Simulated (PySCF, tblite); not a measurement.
# C₂H₁₂BCsN₂Si₂, a cluster of ions: infrared bands, interaction energy and NMR shifts, part 3 of 3

tblite 0.8.0 and PySCF 2.14.0. Atoms count from 0, parts from 1. Earlier steps stand in the parts before.

## 8. Interaction energy: minimum 2 of the search, PBE0-D3(BJ)/def2-SVP

Job settings and geometry (Å):

```
{"job": {"kind": "inter", "xc": "PBE0", "basis": "def2-SVP", "disp": "d3bj"}, "charge": 0, "multiplicity": 1, "parts": [{"atoms": "0-18", "charge": -1, "multiplicity": 1}, {"atoms": "19-19", "charge": 1, "multiplicity": 1}]}
Si    -1.964400     0.365599    -1.674606
C     -0.051646     0.234514    -1.754862
N      0.522927    -0.006546    -0.401634
B     -0.386897    -0.949180     0.484182
C      0.132594    -0.770192     2.016758
N      1.425350    -0.017421     1.955426
Si     1.879580     0.617062     0.428966
H     -2.691708    -0.895669    -1.749794
H     -2.507127     1.341845    -0.753217
H     -2.265722     0.954778    -2.994556
H      0.437082     1.124814    -2.194561
H      0.240847    -0.609874    -2.433381
H     -0.346226    -2.156403     0.085641
H     -1.570439    -0.527883     0.281265
H      0.323667    -1.732884     2.517213
H     -0.567449    -0.205755     2.648266
H      1.816382     0.089983     2.880274
H      3.165224    -0.001333    -0.048953
H      2.021548     2.064290     0.386494
Cs     1.791550    -2.170722    -1.333355
```

Method: PBE0-D3(BJ)/def2-SVP interaction energy, counterpoise and uncorrected, gas phase.

Output:

```text
part 1, own basis, geometry of the cluster
coarse grid: 16072 points
cycle   1  E = -795.7553913565  dE =  4.264e-01  |g| = 6.503e-01  |ddm| = 4.229e+00
cycle   2  E = -795.6043305806  dE =  1.511e-01  |g| = 1.030e+00  |ddm| = 2.675e+00
cycle   3  E = -795.8775108153  dE = -2.732e-01  |g| = 1.083e-01  |ddm| = 1.728e+00
cycle   4  E = -795.8795094712  dE = -1.999e-03  |g| = 5.573e-02  |ddm| = 1.624e-01
cycle   5  E = -795.8802024293  dE = -6.930e-04  |g| = 1.172e-02  |ddm| = 6.754e-02
cycle   6  E = -795.8802338299  dE = -3.140e-05  |g| = 3.732e-03  |ddm| = 1.635e-02
cycle   7  E = -795.8802372119  dE = -3.382e-06  |g| = 6.988e-04  |ddm| = 4.521e-03
final grid: 143928 points
cycle   8  E = -795.9751718691  dE = -2.263e-05  |g| = 7.692e-03  |ddm| = 2.850e-02
cycle   9  E = -795.9751577943  dE =  1.407e-05  |g| = 1.070e-02  |ddm| = 2.217e-02
cycle  10  E = -795.9751873643  dE = -2.957e-05  |g| = 1.102e-03  |ddm| = 1.401e-02
cycle  11  E = -795.9751876341  dE = -2.698e-07  |g| = 1.808e-04  |ddm| = 1.331e-03
cycle  12  E = -795.9751876412  dE = -7.102e-09  |g| = 5.575e-05  |ddm| = 2.705e-04
cycle  13  E = -795.9751876418  dE = -5.784e-10  |g| = 2.556e-05  |ddm| = 7.696e-05
converged SCF energy = -795.9751876418

part 2, own basis, geometry of the cluster: E = -19.9966406402 (as before)

part 1, own basis, relaxed alone: E = -795.9694601339 (as before)

part 2, own basis, relaxed alone: E = -19.9966406402 (as before)

cluster
final grid: 159336 points
cycle   1  E = -816.1137810655  dE = -4.207e-02  |g| = 1.590e-01  |ddm| = 1.260e+00
cycle   2  E = -816.1150733085  dE = -1.292e-03  |g| = 1.536e-01  |ddm| = 5.351e-01
cycle   3  E = -816.1215023584  dE = -6.429e-03  |g| = 3.974e-02  |ddm| = 2.627e-01
cycle   4  E = -816.1218687698  dE = -3.664e-04  |g| = 5.531e-03  |ddm| = 4.736e-02
cycle   5  E = -816.1218762199  dE = -7.450e-06  |g| = 1.409e-03  |ddm| = 8.256e-03
cycle   6  E = -816.1218766693  dE = -4.494e-07  |g| = 6.310e-04  |ddm| = 2.035e-03
cycle   7  E = -816.1218767645  dE = -9.519e-08  |g| = 1.362e-04  |ddm| = 8.551e-04
cycle   8  E = -816.1218767696  dE = -5.151e-09  |g| = 4.000e-05  |ddm| = 2.236e-04
cycle   9  E = -816.1218767700  dE = -4.381e-10  |g| = 1.068e-05  |ddm| = 6.561e-05
converged SCF energy = -816.1218767700

part 1 in the basis of the cluster
final grid: 159336 points
cycle   1  E = -795.9800533930  dE = -4.878e-03  |g| = 1.364e-02  |ddm| = 5.531e-01
cycle   2  E = -795.9800923163  dE = -3.892e-05  |g| = 1.717e-02  |ddm| = 7.027e-02
cycle   3  E = -795.9801660102  dE = -7.369e-05  |g| = 3.214e-03  |ddm| = 2.719e-02
cycle   4  E = -795.9801686208  dE = -2.611e-06  |g| = 1.555e-03  |ddm| = 7.876e-03
cycle   5  E = -795.9801692659  dE = -6.451e-07  |g| = 3.093e-04  |ddm| = 2.558e-03
cycle   6  E = -795.9801692912  dE = -2.529e-08  |g| = 9.014e-05  |ddm| = 5.807e-04
cycle   7  E = -795.9801692938  dE = -2.623e-09  |g| = 2.663e-05  |ddm| = 2.310e-04
cycle   8  E = -795.9801692941  dE = -2.374e-10  |g| = 8.568e-06  |ddm| = 7.309e-05
converged SCF energy = -795.9801692941

part 2 in the basis of the cluster
final grid: 159336 points
cycle   1  E = -19.9966463422  dE = -5.955e-06  |g| = 1.479e-04  |ddm| = 1.969e-02
cycle   2  E = -19.9966463532  dE = -1.093e-08  |g| = 2.034e-05  |ddm| = 6.758e-04
cycle   3  E = -19.9966463533  dE = -1.525e-10  |g| = 4.807e-06  |ddm| = 8.934e-05
converged SCF energy = -19.9966463533

Interaction energy (kcal/mol)
  counterpoise      -94.450
  uncorrected       -97.588
  dispersion part    -3.423
  deformation        -3.480
  binding           -97.931

Decomposition of the uncorrected value (kcal/mol)
  electrostatic    -118.793
  Pauli              56.107
  orbital           -31.478
  dispersion         -3.423

Charge of each part in the cluster: -0.879 0.879
```

Run time: 40 s. Hardware: 1 thread of Intel Xeon 6975P-C, shared host; peak memory 0.65 GiB.

Counterpoise interaction energy: -94.45 kcal/mol.

## 9. Comparing the runs

Energies in kcal/mol, with wall time:

```csv
run,counterpoise,BSSE,electrostatic,Pauli,orbital,dispersion,time
PBE0-D3(BJ)/def2-SVP,-89.83,3.25,-113.0,53.19,-29.55,-3.76,50 s
PW91/def2-SVP,-86.69,4.44,-113.5,54.68,-32.35,–,69 s
"minimum 2 of the search, PBE0-D3(BJ)/def2-SVP",-94.45,3.14,-118.8,56.11,-31.48,-3.42,40 s
```

## 10. Outcome

The summary covers parts 1 to 3.

```
                                                   quantity                                                                                      value
                                  binding energy (GFN1-xTB)                               -136.5 kcal/mol (rough: tight binding is poor for bare ions)
                  strongest single infrared mode (GFN1-xTB)                                                                                   962 cm⁻¹
    interaction energy, counterpoise (PBE0-D3(BJ)/def2-SVP)                                                                            -89.83 kcal/mol
                                        superposition error                                                                              3.25 kcal/mol
                          binding energy (with deformation)                                                                            -75.24 kcal/mol
            ΔG of binding, 298 K, 1 atm (xTB thermal terms)                                                                             -69.1 kcal/mol
                shieldings of C, H (PBE0/def2-SVP+pcSseg-1)  C1 116.3, C4 134.8, H12 25.5, H18 25.9, H13 26.3, H7 26.3, H8 26.3, H17 26.3 ppm and more
range of the interaction energy over the runs of this table                                                                  -94.45 to -86.69 kcal/mol
                                                       runs                                          7, of which 1 failed and 0 ended on unsound input
```

In words: Bonds broke on relaxing, so the results belong to the rearranged structure. New bonds formed on relaxing, so the results belong to the rearranged structure. In the structure that the search hands on, at its xTB geometry, the leading contact, judged by the atoms' radii, is Si0···Cs19 (bond, 3.20 Å). Further contacts there: N2···Cs19 (bond, 2.99 Å), H7···Cs19 (bond, 2.72 Å). No mode is imaginary at GFN1-xTB; the softest lies at 64 cm⁻¹. The attractive terms split as electrostatic 77 %, orbital 20 %, dispersion 3 %, against 53.19 kcal/mol of Pauli repulsion. With harmonic xTB thermal terms the free energy of binding in the gas phase is about -69.1 kcal/mol; soft modes make that rough. It rests on this geometry; another minimum binds 22.69 kcal/mol more strongly at the same level. The geometry is that of tight binding, not a minimum at this level, so the binding values are rough. Tight binding gave -136.5 kcal/mol, far from this level. The interaction energy runs from -94.45 (minimum 2 of the search, PBE0-D3(BJ)/def2-SVP) to -86.69 kcal/mol (PW91/def2-SVP). Some runs hold a dispersion term and some don't. Outside the core-level steps, atoms from Rb on carry core potentials, lighter ones are non-relativistic, and spin-orbit coupling is left out. Spin-orbit coupling is left out, which matters for shieldings and couplings at and beside the heavy atoms.
